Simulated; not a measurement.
# TaBi3: structure types compared, part 3 of 3

Which of 2 starting structures gives the lowest energy for TaBi3? Each is relaxed alike.

DFT PBE, scalar-relativistic, plane waves, PAW.

## Step 9: The relaxation (candidate B)

input.yaml reads:

```yaml
crystal:
  lattice:
    - [0.0, 3.7473498732, 3.7473498732]
    - [3.7473498732, 0.0, 3.7473498732]
    - [3.7473498732, 3.7473498732, 0.0]
  atoms:
    - { symbol: Ta, position: [0.0, 0.0, 0.0] }
    - { symbol: Bi, position: [0.5, 0.5, 0.5] }
    - { symbol: Bi, position: [0.25, 0.25, 0.25] }
    - { symbol: Bi, position: [0.75, 0.75, 0.75] }
basis:
  ecutwfc: 420
kpoints:
  mp_grid: { grid: [12, 12, 12] }
hamiltonian:
  xc: pbe
scf:
  occupations: { method: gaussian, width: 0.1 }
output:
  forces: true
  stress: true
  eigenvalues: true
relax:
  adjacent_minimum: "off"
  f_tol: 0.01
  max_steps: 80
  cell: { stress_tol: 0.05 }
```

Started as:

```
$ dft run input.yaml --threads 1 --pin off --max-ram 2560MiB --backend cpu --events-out ev --progress --plain --runs-dir out
```

Log:

```text
Warning: RAYON_NUM_THREADS=1 ignored (pool sized by the plan → 1); use --threads N
Engine: dft, aarch64-unknown-linux-gnu
Pseudopotentials: kind: paw
Pseudopotential: Ta, paw, valence charge 13, recommended cutoff 420 eV (normal), Ta.paw
Pseudopotential: Bi, paw, valence charge 15, recommended cutoff 420 eV (normal), Bi.paw
Functional definition: PBE
  parameter kappa = 0.804
  parameter beta = 0.06672455060314922
  exchange = pbe_x(kappa = kappa, mu = beta*pi^2/3)
  correlation = pbe_c(beta = beta)
Crystal: 4 atoms, lattice volume = 105.245 Å³
Basis set: ecut = 420 eV, 2085 PW (Γ), exchange–correlation on 72×72×72 points (8 copies of the dense FFT grid, shifted against one another)
Bands: 35, of which v1, the nominal top of the filled ones, is band 29 counted from 1 (28 counted from 0)
Symmetry: 48 space group operations
Space group: Fm-3m (ITA 225), of the structure as read, at distance tolerance 4.7e-5 Å
k-points: 72 of 1728
Non-local potential: Ta, projectors of the file, l = 0: 3, l = 1: 2, l = 2: 2, l = 3: 1
Non-local potential: Bi, projectors of the file, l = 0: 2, l = 1: 2, l = 2: 2, l = 3: 2
PAW form: soft (Blöchl's): semilocal exchange-correlation on the pseudo side does not see the compensation charge
PAW one-centre angular grid: Ta, 590 points (default); XC on 64 Gauss nodes
PAW one-centre angular grid: Bi, 590 points (default); XC on 64 Gauss nodes
Initial density: superposition of atomic densities (neutral atoms: chi_scale 0, normalization atom), corrected by the library's trained network
Initial wavefunctions: pseudopotential atomic-orbital guess
Functional: x = pbe(κ = 0.804, μ = 0.2195149727645171), c = pbe(β = 0.06672455060314922)
SCF iter   1: F=—  HF=-47119.021411 eV  |F-HF|=—  |Δ(HF+E_count)|=         —  Δρ=1.72e-3  dr2=4.64e-3  ethr=1.77e-3  ⟨swp⟩=6.1  Hψ=10877  notcnv=0
preconditioner: auto → Kerker (q_TF=auto, 2.470 Å⁻¹)  [metal: Δε(μ)=0.008 eV  Ē_g=17.528 eV  σ=0.100 eV  W_gap=0.04  n_scr=26 (ndim 8)  ℏωp=25.6 eV  f_vac=0.000  D(μ)=4.42/eV (n_scr^D=26)]
SCF iter   2: F=—  HF=-47119.022202 eV  |F-HF|=—  |Δ(HF+E_count)|=   7.91e-4  Δρ=1.02e-3  dr2=1.55e-3  ethr=7.99e-6  ⟨swp⟩=2.2  Hψ=5058  notcnv=0
SCF iter   3: F=—  HF=-47119.022446 eV  |F-HF|=—  |Δ(HF+E_count)|=   2.44e-4  Δρ=1.70e-4  dr2=4.69e-5  ethr=2.67e-6  ⟨swp⟩=2.0  Hψ=2925  notcnv=0
SCF iter   4: F=—  HF=-47119.022412 eV  |F-HF|=—  |Δ(HF+E_count)|=   3.38e-5  Δρ=3.94e-5  dr2=2.27e-6  ethr=8.08e-8  ⟨swp⟩=2.1  Hψ=3550  notcnv=0
SCF iter   5: F=—  HF=-47119.022411 eV  |F-HF|=—  |Δ(HF+E_count)|=   5.25e-7  Δρ=1.18e-5  dr2=2.32e-7  ethr=3.92e-9  ⟨swp⟩=2.0  Hψ=3930  notcnv=0
SCF iter   6: F=-47119.022411 eV  HF=-47119.022411 eV  |F-HF|=2.93e-9  |Δ(HF+E_count)|=   4.89e-8  Δρ=3.25e-6  dr2=7.06e-9  ethr=1.72e-10  ⟨swp⟩=8.5  Hψ=11957  notcnv=0
SCF 1 converged in 6 iterations: F = -47119.022411 eV  dr2 = 7.06e-9
relax step   1: F+E_penalty+E_count = -47119.02241127 eV  Δ(F+E_penalty+E_count) = +0.000e0 eV  max|allowed force component| = 5.782e-18 eV/Å  Δτ_max = 0.0000 Å  P = +0.974 GPa  Ω = 105.245 Å³  (6 SCF iters, dr2 threshold 1.00e-7 eV, accepted)
Crystal: 4 atoms, lattice volume = 107.826 Å³
Initial density: handed on by an earlier stage of this run
Initial wavefunctions: those handed on with the density
iter 1 solved again at ethr=4.28e-5 eV; its pass at ethr=3.10e-3 eV (dr2=2.48e-2 eV) is discarded
SCF iter   1: F=—  HF=-47119.025895 eV  |F-HF|=—  |Δ(HF+E_count)|=         —  Δρ=2.56e-3  dr2=2.49e-2  ethr=4.28e-5  ⟨swp⟩=1.0  Hψ=13658  notcnv=0
preconditioner: auto → Kerker (q_TF=auto, 2.460 Å⁻¹)  [metal: Δε(μ)=0.013 eV  Ē_g=17.451 eV  σ=0.100 eV  W_gap=0.07  n_scr=26 (ndim 8)  ℏωp=25.3 eV  f_vac=0.000  D(μ)=4.45/eV (n_scr^D=26)]
SCF iter   2: F=—  HF=-47119.023629 eV  |F-HF|=—  |Δ(HF+E_count)|=   2.27e-3  Δρ=1.36e-3  dr2=7.33e-3  ethr=4.28e-5  ⟨swp⟩=1.2  Hψ=2535  notcnv=0
SCF iter   3: F=—  HF=-47119.022609 eV  |F-HF|=—  |Δ(HF+E_count)|=   1.02e-3  Δρ=1.39e-4  dr2=4.15e-5  ethr=1.26e-5  ⟨swp⟩=2.0  Hψ=2737  notcnv=0
SCF iter   4: F=—  HF=-47119.022574 eV  |F-HF|=—  |Δ(HF+E_count)|=   3.49e-5  Δρ=3.46e-5  dr2=2.11e-6  ethr=7.15e-8  ⟨swp⟩=2.1  Hψ=3056  notcnv=0
iter 5 did not close the SCF: its close was put off for the readings that it lacked (scf_convergence_deferred on its scf_iter line)
SCF iter   5: F=-47119.022574 eV  HF=-47119.022574 eV  |F-HF|=3.43e-8  |Δ(HF+E_count)|=   3.50e-7  Δρ=5.21e-6  dr2=5.28e-8  ethr=3.64e-9  ⟨swp⟩=2.0  Hψ=3130  notcnv=0
SCF iter   6: F=-47119.022574 eV  HF=-47119.022574 eV  |F-HF|=1.14e-9  |Δ(HF+E_count)|=   5.78e-9  Δρ=1.12e-6  dr2=1.98e-9  ethr=9.11e-11  ⟨swp⟩=2.3  Hψ=9238  notcnv=0
SCF 2 converged in 6 iterations: F = -47119.022574 eV  dr2 = 1.98e-9
relax step   2: F+E_penalty+E_count = -47119.02257355 eV  Δ(F+E_penalty+E_count) = -1.623e-4 eV  max|allowed force component| = 1.469e-16 eV/Å  Δτ_max = 0.0000 Å  P = -0.832 GPa  Ω = 107.826 Å³  energy of the carried Pulay correction = -6.508e-4 eV  (6 SCF iters, dr2 threshold 4.00e-7 eV, accepted)
Crystal: 4 atoms, lattice volume = 106.621 Å³
iter 1 solved again at ethr=8.80e-6 eV; its pass at ethr=3.10e-3 eV (dr2=5.10e-3 eV) is discarded
SCF iter   1: F=—  HF=-47119.026785 eV  |F-HF|=—  |Δ(HF+E_count)|=         —  Δρ=1.16e-3  dr2=5.02e-3  ethr=8.80e-6  ⟨swp⟩=1.0  Hψ=11935  notcnv=0
preconditioner: auto → Kerker (q_TF=auto, 2.465 Å⁻¹)  [metal: Δε(μ)=0.010 eV  Ē_g=17.435 eV  σ=0.100 eV  W_gap=0.05  n_scr=26 (ndim 8)  ℏωp=25.4 eV  f_vac=0.000  D(μ)=4.46/eV (n_scr^D=26)]
SCF iter   2: F=—  HF=-47119.026329 eV  |F-HF|=—  |Δ(HF+E_count)|=   4.55e-4  Δρ=6.25e-4  dr2=1.51e-3  ethr=8.66e-6  ⟨swp⟩=1.1  Hψ=2527  notcnv=0
SCF iter   3: F=—  HF=-47119.026121 eV  |F-HF|=—  |Δ(HF+E_count)|=   2.08e-4  Δρ=6.37e-5  dr2=8.31e-6  ethr=2.61e-6  ⟨swp⟩=2.0  Hψ=2753  notcnv=0
SCF iter   4: F=—  HF=-47119.026110 eV  |F-HF|=—  |Δ(HF+E_count)|=   1.11e-5  Δρ=1.58e-5  dr2=4.31e-7  ethr=1.43e-8  ⟨swp⟩=2.1  Hψ=3168  notcnv=0
iter 5 did not close the SCF: its close was put off for the readings that it lacked (scf_convergence_deferred on its scf_iter line)
SCF iter   5: F=-47119.026110 eV  HF=-47119.026110 eV  |F-HF|=8.39e-9  |Δ(HF+E_count)|=   5.89e-8  Δρ=2.44e-6  dr2=1.24e-8  ethr=7.43e-10  ⟨swp⟩=2.0  Hψ=3131  notcnv=0
SCF iter   6: F=-47119.026110 eV  HF=-47119.026110 eV  |F-HF|=2.11e-10  |Δ(HF+E_count)|=   1.89e-9  Δρ=5.00e-7  dr2=3.87e-10  ethr=2.14e-11  ⟨swp⟩=1.6  Hψ=7929  notcnv=0
SCF 3 converged in 6 iterations: F = -47119.026110 eV  dr2 = 3.87e-10
relax step   3: F+E_penalty+E_count = -47119.02610964 eV  Δ(F+E_penalty+E_count) = -3.536e-3 eV  max|allowed force component| = 6.245e-17 eV/Å  Δτ_max = 0.0000 Å  P = -0.019 GPa  Ω = 106.621 Å³  energy of the carried Pulay correction = -3.490e-4 eV  (6 SCF iters, dr2 threshold 4.00e-7 eV, accepted)
Initial wavefunctions: pseudopotential atomic-orbital guess (no wavefunctions were taken with the density)
iter 1 solved again at ethr=1.39e-8 eV; its pass at ethr=3.10e-3 eV (dr2=8.03e-6 eV) is discarded
SCF iter   1: F=—  HF=-47119.026441 eV  |F-HF|=—  |Δ(HF+E_count)|=         —  Δρ=8.95e-5  dr2=2.40e-7  ethr=1.39e-8  ⟨swp⟩=4.1  Hψ=19058  notcnv=0
preconditioner: auto → Kerker (q_TF=auto, 2.465 Å⁻¹)  [metal: Δε(μ)=0.015 eV  Ē_g=17.453 eV  σ=0.100 eV  W_gap=0.08  n_scr=26 (ndim 8)  ℏωp=25.4 eV  f_vac=0.000  D(μ)=4.45/eV (n_scr^D=26)]
SCF iter   2: F=—  HF=-47119.026449 eV  |F-HF|=—  |Δ(HF+E_count)|=   7.10e-6  Δρ=4.54e-5  dr2=6.11e-8  ethr=4.13e-10  ⟨swp⟩=2.0  Hψ=2888  notcnv=0
SCF iter   3: F=—  HF=-47119.026459 eV  |F-HF|=—  |Δ(HF+E_count)|=   1.02e-5  Δρ=1.21e-6  dr2=1.79e-10  ethr=1.05e-10  ⟨swp⟩=1.6  Hψ=2613  notcnv=0
iter 4 did not close the SCF: its close was put off for the readings that it lacked (scf_convergence_deferred on its scf_iter line)
SCF iter   4: F=-47119.026459 eV  HF=-47119.026459 eV  |F-HF|=1.46e-10  |Δ(HF+E_count)|=   4.58e-9  Δρ=2.21e-7  dr2=1.82e-11  ethr=1.00e-12  ⟨swp⟩=2.1  Hψ=3306  notcnv=0
iter 5 did not close the SCF: its close was put off for the readings that it lacked (scf_convergence_deferred on its scf_iter line)
SCF iter   5: F=-47119.026459 eV  HF=-47119.026459 eV  |F-HF|=2.18e-11  |Δ(HF+E_count)|=  1.46e-10  Δρ=3.24e-8  dr2=9.79e-13  ethr=1.00e-12  ⟨swp⟩=1.0  Hψ=2520  notcnv=0
iter 6 did not close the SCF: its close was put off for the readings that it lacked (scf_convergence_deferred on its scf_iter line)
SCF iter   6: F=-47119.026459 eV  HF=-47119.026459 eV  |F-HF|=1.46e-11  |Δ(HF+E_count)|=  7.28e-12  Δρ=8.27e-9  dr2=7.01e-14  ethr=1.00e-12  ⟨swp⟩=1.0  Hψ=2520  notcnv=0
iter 7 did not close the SCF: its close was put off for the readings that it lacked (scf_convergence_deferred on its scf_iter line)
SCF iter   7: F=-47119.026459 eV  HF=-47119.026459 eV  |F-HF|=7.28e-12  |Δ(HF+E_count)|=  7.28e-12  Δρ=1.22e-9  dr2=1.04e-15  ethr=1.00e-12  ⟨swp⟩=1.0  Hψ=2520  notcnv=0
SCF iter   8: F=-47119.026459 eV  HF=-47119.026459 eV  |F-HF|=7.28e-12  |Δ(HF+E_count)|=  7.28e-12  Δρ=5.77e-10  dr2=3.51e-16  ethr=1.00e-12  ⟨swp⟩=2.1  Hψ=5885  notcnv=0
SCF 4 converged in 8 iterations: F = -47119.026459 eV  dr2 = 3.51e-16
relax step   4: F+E_penalty+E_count = -47119.02645876 eV  Δ(F+E_penalty+E_count) = -3.491e-4 eV  max|allowed force component| = 7.980e-17 eV/Å  Δτ_max = 0.0000 Å  P = -0.020 GPa  Ω = 106.621 Å³  stress off target by 1.97e-2 GPa  SCF on the basis re-selected at this cell (its energy is not comparable with the rows above)  (8 SCF iters)
basis re-selected at this cell: Δ(F+E_penalty+E_count) = -3.491e-4 eV, ΔP = -0.000 GPa vs the last step (what re-selecting the basis moved, of the pressure what is left beyond the Pulay correction that the steps carried, after the strain that the cell walked since its last selection, with what the two solves' SCF thresholds leave and, on support functions, any second-order correction that the steps lacked; it is no measure of the basis error at this ecutwfc). This SCF's stress stands 1.97e-2 GPa from its target on what of the cell is left free (relax.cell.stress_tol is 5.00e-2 GPa) and its largest allowed force component is 7.98e-17 eV/Å (relax.f_tol is 1.00e-2 eV/Å): within both
SCF converged after 8 iterations
Free energy (F): -47119.026459 eV
Harris-Foulkes:  -47119.026459 eV  (|F-HF|=7.28e-12)
Internal energy: -47119.004216 eV  (E = F + TS)
E sigma→0 (E₀):  -47119.015338 eV
Entropy (-TS):   -0.022242 eV (-5.561 meV/atom)
Fermi energy:    13.774343 eV
--- Per-component energies (eV) ---
  E_band       = -332.037045
  E_kinetic    = 1271.176531
  E_local      = -4632.473575  (includes V_loc(G=0)·N_el)
  E_nonlocal   = 1694.472155
  E_hartree    = 1470.470500
  E_xc         = -670.917770
  E_vxc        = -635.225887  (∫ρ·V_xc dr)
  E_paw        = -40386.204736  (= ΣΔE_a)
  E_vpaw       = -970.926138  (= ΣTr[D̂ρ^β])
  E_aug_tail   = -0.001131  (compensation charges beyond the density's cutoff)
  E_ewald      = -5865.526190
  E_smearing   = -0.022242  (= −TS)
  E_closure    = 0.000000  (closes the sum)
  Σ components = -47119.026459   (vs F -47119.026459, Δ=0.00e0)
--- Forces (eV/Å), atoms counted from 1 ---
  atom   1  Ta    -0.00000000     0.00000000     0.00000000
  atom   2  Bi     0.00000000    -0.00000000     0.00000000
  atom   3  Bi    -0.00000000     0.00000000     0.00000000
  atom   4  Bi     0.00000000    -0.00000000    -0.00000000
  max |Σ_I F_I| component: 9.25e-18 eV/Å
--- Stress (GPa, compression-positive) ---
       -0.019668      -0.000000       0.000000
       -0.000000      -0.019668      -0.000000
       -0.000000      -0.000000      -0.019668
  P = ⅓ Tr σ = -0.0197 GPa (-0.197 kbar)
--- Band table (eV; the first three rows and the last of 72) ---
  k-point 0: bands = ["-54.8141", "-21.2485", "-21.2485", "-21.2485", "-9.4235", "-9.4235", "-9.4235", "-9.3873", "-9.3873", "-8.9163", "-8.9163", "-8.9137", "-8.9137", "-8.9137", "-8.8465", "-8.8465", "-8.8465", "-8.8181", "-8.8181", "0.0641", "4.2938", "5.3160", "10.2982", "10.2982", "10.2982", "11.5273", "11.5273", "11.5273", "13.5047", "13.5047", "14.5495", "14.5495", "14.5495", "15.0638", "16.8321"]
  k-point 1: bands = ["-54.8141", "-21.2485", "-21.2485", "-21.2485", "-9.4241", "-9.4241", "-9.4234", "-9.3867", "-9.3867", "-8.9162", "-8.9162", "-8.9119", "-8.9113", "-8.9113", "-8.8490", "-8.8471", "-8.8471", "-8.8198", "-8.8198", "0.1170", "4.2291", "5.2237", "10.1768", "10.2549", "10.2549", "11.5176", "11.5176", "12.0014", "13.6353", "13.6353", "13.7099", "14.4834", "14.4834", "15.7178", "16.8879"]
  k-point 2: bands = ["-54.8141", "-21.2487", "-21.2485", "-21.2485", "-9.4257", "-9.4257", "-9.4230", "-9.3847", "-9.3847", "-8.9139", "-8.9139", "-8.9067", "-8.9067", "-8.9067", "-8.8561", "-8.8490", "-8.8490", "-8.8248", "-8.8248", "0.2740", "4.0346", "4.9806", "10.1360", "10.1360", "10.1589", "11.5265", "11.5265", "12.7644", "13.0352", "13.9191", "13.9191", "14.3581", "14.3581", "16.0823", "17.0412"]
  k-point 71: bands = ["-54.8141", "-21.2490", "-21.2490", "-21.2487", "-9.4363", "-9.4256", "-9.4256", "-9.3775", "-9.3727", "-8.9083", "-8.9057", "-8.9057", "-8.9006", "-8.8790", "-8.8678", "-8.8678", "-8.8442", "-8.8442", "-8.8380", "2.3714", "2.7889", "2.7889", "7.8637", "10.6080", "10.6080", "11.6558", "12.7121", "13.0641", "14.2523", "14.4676", "14.4676", "15.5007", "15.5979", "17.2187", "17.2187"]
--- Relaxed structure (3 steps of the walk, 3 accepted, 1 SCFs on fresh bases) ---
  F+E_penalty+E_count = -47119.02645876 eV   max|allowed force component| = 7.980e-17 eV/Å   (the final SCF, on the basis selected at the relaxed cell)
  cell:  # Å, volume = 106.6214 Å³
    - [3.4393761222045233e-34, 3.7636116008868377, 3.7636116008868377]
    - [3.7636116008868377, -1.6559959106910668e-34, 3.7636116008868377]
    - [3.7636116008868377, 3.7636116008868377, -1.528611609868677e-34]
  atoms:
    - { symbol: Ta, position: [1.777977025340097e-35, -1.4642901824784004e-35, -2.002158555705256e-35] }
    - { symbol: Bi, position: [0.5, 0.5, 0.5] }
    - { symbol: Bi, position: [0.25, 0.25, 0.25] }
    - { symbol: Bi, position: [0.7499999999999999, 0.7499999999999999, 0.7499999999999999] }
```

Run time: 51 s. Hardware: 1 thread of Arm Neoverse V2, shared host; peak memory 0.5 GiB.

The steps of the relaxation:

```
step  energy from step 1 (eV/cell)  largest force component (eV/Å)  pressure (GPa)  volume (Å³)
   1                        0.0000                          0.0000            0.97       105.25
   2                       -0.0002                          0.0000           -0.83       107.83
   3                       -0.0037                          0.0000           -0.02       106.62
   4                       -0.0040                          0.0000           -0.02       106.62
```

Step 1 is the start. Step 4 repeats the geometry before it on a plane-wave basis chosen anew for that cell, so its energy need not be comparable with the rows above.

Lengths and angles in the start's conventional setting:

|  | before | after | change |
| --- | --- | --- | --- |
| a (Å) | 7.495 | 7.527 | +0.4 % |
| b (Å) | 7.495 | 7.527 | +0.4 % |
| c (Å) | 7.495 | 7.527 | +0.4 % |
| volume (Å³/atom) | 26.31 | 26.66 | +1.3 % |
| shortest distance (Å) | 3.245 | 3.259 | +0.4 % |
| space group (0.01 Å) | Fm-3m | Fm-3m | same |

The run keeps the 48 symmetry operations of the start, so it could not have lowered the symmetry.

## Step 10: Results

This closing draws on all 3 parts.

Formation energies count from the elements, computed with the same settings in runs not shown here.

| candidate | start | space group at the end | atoms | volume (Å³/atom) | energy above the lowest (meV/atom) | gap on the mesh (eV) | formation energy (eV/atom) |
| --- | --- | --- | --- | --- | --- | --- | --- |
| A | Li3N type (P6/mmm, No. 191) | P6/mmm | 4 | 34.58 | 0.0 | 0.00 | +0.622 |
| B | BiF3 (D0_3) type (Fm-3m, No. 225) | Fm-3m | 4 | 26.66 | 99.1 | 0.00 | +0.721 |

In words: A (P6/mmm) is lowest, 99 meV/atom under B. The ranking holds among these candidates alone. The lowest formation energy here, +0.62 eV/atom, is positive, so the elements lie lower than the structures tried; another structure of the compound can lie lower. The runs treat Bi, Ta without spin-orbit coupling.
